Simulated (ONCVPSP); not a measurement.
# Copper: generating and testing an ONCV potential

Aim: build the potential from the settings below, then test how well it stands in for the atom: other configurations, scattering, ghost states and the plane-wave cutoff that it needs.

Method: ONCVPSP 4.0.1.1 (patched build), PBE, scalar-relativistic.

### Step 1. The design

Typed settings, in words:

```
element                 : copper (Cu, Z = 29)
type                    : optimised norm-conserving Vanderbilt (ONCV)
frozen core             : [Ne]
valence charge          : 19
reference configuration : 3s2 3p6 3d10 4s1
partial waves           : 3s+4s: rc 1.30 bohr, ncon 4, nbas 7, qcut 7.8 1/bohr, 2 projectors; 3p: rc 1.10 bohr, ncon 4, nbas 7, qcut 14.4 1/bohr, 2 projectors, debl 3.5 Ha; 3d: rc 0.80 bohr, ncon 4, nbas 7, qcut 10.6 1/bohr, 2 projectors, debl 2.5 Ha
local potential         : polynomial inside 0.55 bohr (lpopt 5, dvloc0 3 Ha)
core correction         : not asked for
```

An earlier all-electron run gives the scale for the radii.

All-electron outer shells of the reference configuration (PBE, scalar-relativistic, ld1.x):

| shell | level (eV) | outermost node (bohr) | outermost maximum (bohr) |
| --- | --- | --- | --- |
| 2p | -916.98 | – | 0.16 |
| 3s | -114.70 | 0.29 | 0.61 |
| 3p | -72.14 | 0.26 | 0.62 |
| 3d | -5.04 | – | 0.60 |
| 4s | -4.61 | 0.89 | 2.27 |
| 4p | -0.70 | 0.97 | 3.65 |

### Step 2. Generation

File Cu.dat:

```
# ATOM AND REFERENCE CONFIGURATION
# atsym  z   nc   nv     iexc    psfile
  Cu 29.00    3    4        4      upf
#
#   n    l    f
    1    0    2.00
    2    0    2.00
    2    1    6.00
    3    0    2.00
    3    1    6.00
    3    2   10.00
    4    0    1.00
#
# PSEUDOPOTENTIAL AND OPTIMIZATION
# lmax
    2
#
#   l,   rc,      ep,       ncon, nbas, qcut
    0    1.30    0.00    4    7    7.80
    1    1.10    0.00    4    7   14.40
    2    0.80    0.00    4    7   10.60
#
# LOCAL POTENTIAL
# lloc, lpopt,  rc(5),   dvloc0
    4    5    0.55    3.00
#
# VANDERBILT-KLEINMAN-BYLANDER PROJECTORs
# l, nproj, debl
    0    2    1.50
    1    2    3.50
    2    2    2.50
#
# MODEL CORE CHARGE
# icmod, fcfact, rcfact
    0    0.00    0.00
#
# LOG DERIVATIVE ANALYSIS
# epsh1, epsh2, depsh
   -6.00    5.00    0.04
#
# OUTPUT GRID
# rlmax, drl
    6.00    0.01
#
# TEST CONFIGURATIONS
# ncnf
    4
# nvcnf
#   n    l    f
    4
    3    0    2.00
    3    1    6.00
    3    2   10.00
    4    0    0.00
#
    4
    3    0    2.00
    3    1    6.00
    3    2    9.00
    4    0    0.00
#
    4
    3    0    2.00
    3    1    6.00
    3    2    8.00
    4    0    0.00
#
    4
    3    0    2.00
    3    1    6.00
    3    2    9.00
    4    0    1.00
#
```

Launch:

```console
oncvpsp.x < Cu.dat > Cu.out
```

Output in Cu.out (without the consistency checks and plot data):

```text
ONCVPSP  (Optimized Norm-Conservinng Vanderbilt PSeudopotential)
scalar-relativistic version 4.0.1.1, modified

#   n    l    f        energy (Ha)
    1    0    2.00    -3.2527452E+02
    2    0    2.00    -3.9045224E+01
    2    1    6.00    -3.3698282E+01
    3    0    2.00    -4.2152924E+00
    3    1    6.00    -2.6512387E+00
    3    2   10.00    -1.8516466E-01
    4    0    1.00    -1.6941097E-01

Reference configufation results
  iterations    31
  all-electron total energy (Ha)   -1.65484922D+03

Begin loop to  construct optimized pseudo wave functions
and semi-local pseudopoentials for all angular momenta

Calculating optimized projector #   1

 for l=   0

    Fraction of norm inside rc  0.968939
    Optimizing pswf for qcut=   7.80 a_B^-1,  ecut=  30.42 Ha
    Residual kinetic energy error=  2.95D-05 Ha

    Energy error per electron        Cutoff
         Ha          eV             Ha
         0.01000     0.27211       12.57
         0.00100     0.02721       16.03
         0.00010     0.00272       23.35
         0.00001     0.00027       63.70

Calculating optimized projector #   2

 for l=   0

    Fraction of norm inside rc  0.041929
    Optimizing pswf for qcut=   7.80 a_B^-1,  ecut=  30.42 Ha
    Residual kinetic energy error=  4.98D-05 Ha

    Energy error per electron        Cutoff
         Ha          eV             Ha
         0.01000     0.27211        8.62
         0.00100     0.02721       12.49
         0.00010     0.00272       27.11
         0.00001     0.00027       73.69

   Wellstate for l =  1  n =  5
     eigenvalue =   0.8488
     asymptotic potential =   1.3488
     half-point radius =  4.7294

Calculating optimized projector #   1

 for l=   1

    Fraction of norm inside rc  0.874945
    Optimizing pswf for qcut=  14.38 a_B^-1,  ecut= 103.46 Ha
    Residual kinetic energy error=  4.77D-08 Ha

    Energy error per electron        Cutoff
         Ha          eV             Ha
         0.01000     0.27211       37.78
         0.00100     0.02721       49.26
         0.00010     0.00272       59.95
         0.00001     0.00027       69.79

Calculating optimized projector #   2

 for l=   1

    Fraction of norm inside rc  0.024769
    Optimizing pswf for qcut=  14.38 a_B^-1,  ecut= 103.46 Ha
    Residual kinetic energy error=  3.70D-09 Ha

    Energy error per electron        Cutoff
         Ha          eV             Ha
         0.01000     0.27211       25.10
         0.00100     0.02721       36.51
         0.00010     0.00272       46.85
         0.00001     0.00027       55.69

   Wellstate for l =  2  n =  4
     eigenvalue =   2.3148
     asymptotic potential =   2.8148
     half-point radius =  1.9576

Calculating optimized projector #   1

 for l=   2

    Fraction of norm inside rc  0.451616
    Optimizing pswf for qcut=  10.58 a_B^-1,  ecut=  55.96 Ha
    Residual kinetic energy error=  1.79D-01 Ha

    Energy error per electron        Cutoff
         Ha          eV             Ha
         0.01000     0.27211      229.54
         0.00100     0.02721      275.28
         0.00010     0.00272      374.39

Calculating optimized projector #   2

 for l=   2

    Fraction of norm inside rc  0.120827
    Optimizing pswf for qcut=  10.58 a_B^-1,  ecut=  55.96 Ha
    Residual kinetic energy error=  9.53D-02 Ha

    Energy error per electron        Cutoff
         Ha          eV             Ha
         0.01000     0.27211       79.84
         0.00100     0.02721      318.19
         0.00010     0.00272      379.33
         0.00001     0.00027      511.52

Construct Vanderbilt / Kleinmman-Bylander projectors

B matrix Hermiticity error, ll=   0
   1   2    4.1711E-04

  Orthonormal projector coefficients  2.3987E+01  2.5974E+00

B matrix Hermiticity error, ll=   1
   1   2   -3.4211E-04

  Orthonormal projector coefficients  1.5472E+01  2.0005E+00

B matrix Hermiticity error, ll=   2
   1   2    4.3297E-04

  Orthonormal projector coefficients -9.1595E+01 -1.1186E+01

Pseudoatom total energy -196.989697

Diagnostic tests using Vanderbilt-Kleinman-Bylander pseudopotentials
  1 or more projectors used as specified by nproj input data

   l    rcore       rmatch      e in        delta e   norm test  slope test

   0   1.3049077   1.3445275  -4.2152924   0.0000067   1.0002338   1.0002082
   0   1.3049077   1.3445275  -0.1694110   0.0000037   1.0000361   1.0000285

   1   1.1036626   1.1371722  -2.6512387  -0.0000016   1.0001978   1.0002172
   1   1.1036626   1.1371722   0.8487613   0.0000669   1.0004267   1.0004267

   2   0.8037914   0.8281963  -0.1851647   0.0000243   1.0001496   1.0001310
   2   0.8037914   0.8281963   2.3148353  -0.0000191   1.0004673   1.0004673

 Testing for bound ghosts
   n   l    E NL Schr. Eq   E Basis Diag.   E Cutoff

   1   0       -4.215286       -4.215275    111.89
   2   0       -0.169407       -0.029230    111.89

   2   1       -2.651240       -2.651151    183.30

   3   2       -0.185140       -0.115460    398.43

 Testing for highly-localized positive-energy ghosts
       l    <radius>/rc     E Basis Diag.   E Cutoff

       0        0.750794        9.028372    111.89  WARNING - GHOST(+)

       2        0.696350      129.318494    398.43  WARNING - GHOST(+)

Test configuration 0

   n   l     f        eae           eps        diff
   1   0  2.0000 -325.27451999
   2   0  2.0000  -39.04522397
   2   1  6.0000  -33.69828223
   3   0  2.0000   -4.21529237   -4.21528569    6.68D-06
   3   1  6.0000   -2.65123870   -2.65124032   -1.62D-06
   3   2 10.0000   -0.18516466   -0.18514038    2.43D-05
   4   0  1.0000   -0.16941097   -0.16940722    3.75D-06

    Total energies and differences
      AE_ref= -1.65484922D+03  AE_tst= -1.65484922D+03  dif=  0.00D+00
      PS_ref= -1.96989697D+02  PS_tst= -1.96989697D+02  dif=  4.43D-12
      PSP excitation error= -4.43D-12

Test configuration 1

   n   l     f        eae           eps        diff
   1   0  2.0000 -325.59186900
   2   0  2.0000  -39.35290449
   2   1  6.0000  -34.00678728
   3   0  2.0000   -4.53200588   -4.53105542    9.50D-04
   3   1  6.0000   -2.96913099   -2.96875572    3.75D-04
   3   2 10.0000   -0.50194273   -0.50191749    2.52D-05

    Total energies and differences
      AE_ref= -1.65484922D+03  AE_tst= -1.65454971D+03  dif=  3.00D-01
      PS_ref= -1.96989697D+02  PS_tst= -1.96690254D+02  dif=  2.99D-01
      PSP excitation error=  6.99D-05

Test configuration 2

   n   l     f        eae           eps        diff
   1   0  2.0000 -326.21755518
   2   0  2.0000  -39.99094519
   2   1  6.0000  -34.64342349
   3   0  2.0000   -5.15541721   -5.15551990   -1.03D-04
   3   1  6.0000   -3.58743895   -3.58754490   -1.06D-04
   3   2  9.0000   -1.08881248   -1.08882698   -1.45D-05

    Total energies and differences
      AE_ref= -1.65484922D+03  AE_tst= -1.65376575D+03  dif=  1.08D+00
      PS_ref= -1.96989697D+02  PS_tst= -1.95906237D+02  dif=  1.08D+00
      PSP excitation error=  8.34D-06

Test configuration 3

psatom: WARNING lschvkbb convergence error n,l,iter=   3   2   3
ea(ii),et,emin,emax -1.851404E-01 -2.036544E-01 -2.036544E-01 -2.036544E-01
run_config: WARNING for fully non-local PS atom, stg. 1
 WARNING no output for configuration 4

Test configuration 4

   n   l     f        eae           eps        diff
   1   0  2.0000 -325.81263456
   2   0  2.0000  -39.59730067
   2   1  6.0000  -34.24885343
   3   0  2.0000   -4.75494132   -4.75572753   -7.86D-04
   3   1  6.0000   -3.18662909   -3.18694872   -3.20D-04
   3   2  9.0000   -0.69298089   -0.69284441    1.36D-04
   4   0  1.0000   -0.49961358   -0.49966437   -5.08D-05

    Total energies and differences
      AE_ref= -1.65484922D+03  AE_tst= -1.65442365D+03  dif=  4.26D-01
      PS_ref= -1.96989697D+02  PS_tst= -1.96564214D+02  dif=  4.25D-01
      PSP excitation error=  8.81D-05
```

Wall time 3.1 s (1 thread of Neoverse-V2, shared host).

Partial waves on a coarse radial grid (AE all-electron, PS pseudo):

```
r (bohr)   3d AE   3d PS
   0.065  0.0384  0.0089
   0.130  0.1785  0.0613
   0.195  0.3699  0.1701
   0.260  0.5585  0.3297
   0.325  0.7158  0.5362
   0.390  0.8328  0.7708
   0.455  0.9109  0.9747
   0.520  0.9548  1.0789
   0.585  0.9713  1.0702
   0.650  0.9675  1.0083
   0.715  0.9495  0.9556
   0.780  0.9219  0.9218
   0.845  0.8883  0.8882
   0.910  0.8514  0.8513
   0.975  0.8129  0.8127
   1.040  0.7740  0.7739
   1.105  0.7356  0.7355
   1.170  0.6983  0.6982
   1.235  0.6623  0.6623
   1.300  0.6280  0.6279
   1.365  0.5953  0.5952
   1.430  0.5643  0.5642
   1.495  0.5349  0.5349
   1.560  0.5073  0.5072
   1.625  0.4812  0.4811
   1.690  0.4566  0.4565
```

### Step 3. Transferability, from the output's test configurations

1 test gave no usable energy difference (3s2 3p6 3d8 4s0).

Excitation and ionisation energies from 3s2 3p6 3d10 4s1, with the error of the potential.

| valence configuration | charge | ΔE all-electron (eV) | error AE − PS (meV) |
| --- | --- | --- | --- |
| 3s2 3p6 3d10 4s0 | +1 | 8.150 | +1.9 |
| 3s2 3p6 3d9 4s0 | +2 | 29.483 | +0.2 |
| 3s2 3p6 3d9 4s1 | +1 | 11.580 | +2.4 |

### Step 4. Logarithmic derivatives

Taken from the files of the generation run. The phase is arctan(r·R′/R) of the radial function R, unwrapped, with energies in Ha. A pole is an energy at which the radial function vanishes at the test radius. The pseudo phase is shifted by a multiple of π to meet the all-electron one at the reference energy. Levels narrower than the energy grid can be missing from the poles. The last column is the largest difference on the grid between −0.5 and +0.5 Ha.

```tsv
channel	radius (bohr)	reference (Ha)	poles AE	poles PS	window around the reference with phases within 0.05 rad (Ha)	largest difference near zero (rad)
s	1.32	-0.17	-3.81	-3.81	the whole range	0.000
p	1.12	-2.65	-1.32	-1.32	the whole range	0.000
d	0.81	-0.19	4.40	4.39	the whole range	0.000
```

Phases (rad) along the scan:

```
E (Ha)    s AE    s PS    d AE    d PS
 -5.96   1.110   1.110   0.930   0.929
 -5.40   0.934   0.933   0.865   0.864
 -4.84   0.180   0.180   0.782   0.781
 -4.28  -1.274  -1.274   0.674   0.673
 -3.72  -1.602  -1.602   0.532   0.532
 -3.16  -1.726  -1.726   0.345   0.345
 -2.60  -1.806  -1.806   0.106   0.105
 -2.04  -1.876  -1.876  -0.176  -0.176
 -1.48  -1.950  -1.951  -0.464  -0.464
 -0.92  -2.042  -2.042  -0.717  -0.717
 -0.36  -2.169  -2.169  -0.919  -0.919
  0.20  -2.360  -2.360  -1.074  -1.074
  0.76  -2.668  -2.668  -1.192  -1.192
  1.32  -3.128  -3.131  -1.284  -1.284
  1.88  -3.621  -3.626  -1.358  -1.358
  2.44  -3.975  -3.982  -1.418  -1.418
  3.00  -4.193  -4.200  -1.469  -1.469
  3.56  -4.330  -4.338  -1.513  -1.513
  4.12  -4.423  -4.431  -1.553  -1.553
  4.68  -4.488  -4.499  -1.589  -1.589
```

### Step 5. Plane-wave cutoff and ghosts

From the same output: the cutoffs (Ha) at which the residual kinetic energy of the hardest occupied pseudo-wave falls to 1 and 0.1 mHa per electron are 275 Ha and 374 Ha.

The program's own ghost test: no bound ghost flagged; GHOST(+) flagged for s at 245.7 eV, d at 3518.9 eV.

Cutoff (Ha) at which the first wave of each channel reaches a given error (Ha per electron):

```
  error     s     p      d
1.0e-02  12.6  37.8  229.5
3.2e-03  14.3  43.6  255.3
1.0e-03  16.0  49.3  275.3
3.2e-04  17.6  54.7  296.5
1.0e-04  23.3  59.9  374.4
3.2e-05  30.3  65.0  479.5
```

### Step 6. What came out

```
                                                quantity                                            value
  cutoffs for 1 and 0.1 mHa per electron, occupied waves                                275 Ha and 374 Ha
                                            bound ghosts                                       none found
                                          GHOST(+) flags                        s at 246 eV, d at 3519 eV
                            largest test error (AE − PS)  +2.4 meV, for 3s2 3p6 3d9 4s1 (1 test unsolved)
largest phase difference near zero energy, channels read                                        0.000 rad
```

In words: The worst unpolarised test, 3s2 3p6 3d9 4s1, is off by 2.4 meV on 11.6 eV; by total energies transferability rates as very good where solved. Of the tests 1 gave no usable energy difference, which is a warning in itself. The potential is very hard: the looser tolerance needs 275 Ha. At the looser tolerance the 3d wave is the slowest; 3p needs 49 Ha. No bound ghost shows below the valence levels. Near zero energy the phases of the channels with partial waves agree within 0.001 rad. The program also flags highly localised states, GHOST(+) (s, d). All of this concerns the isolated atom, not yet a solid.
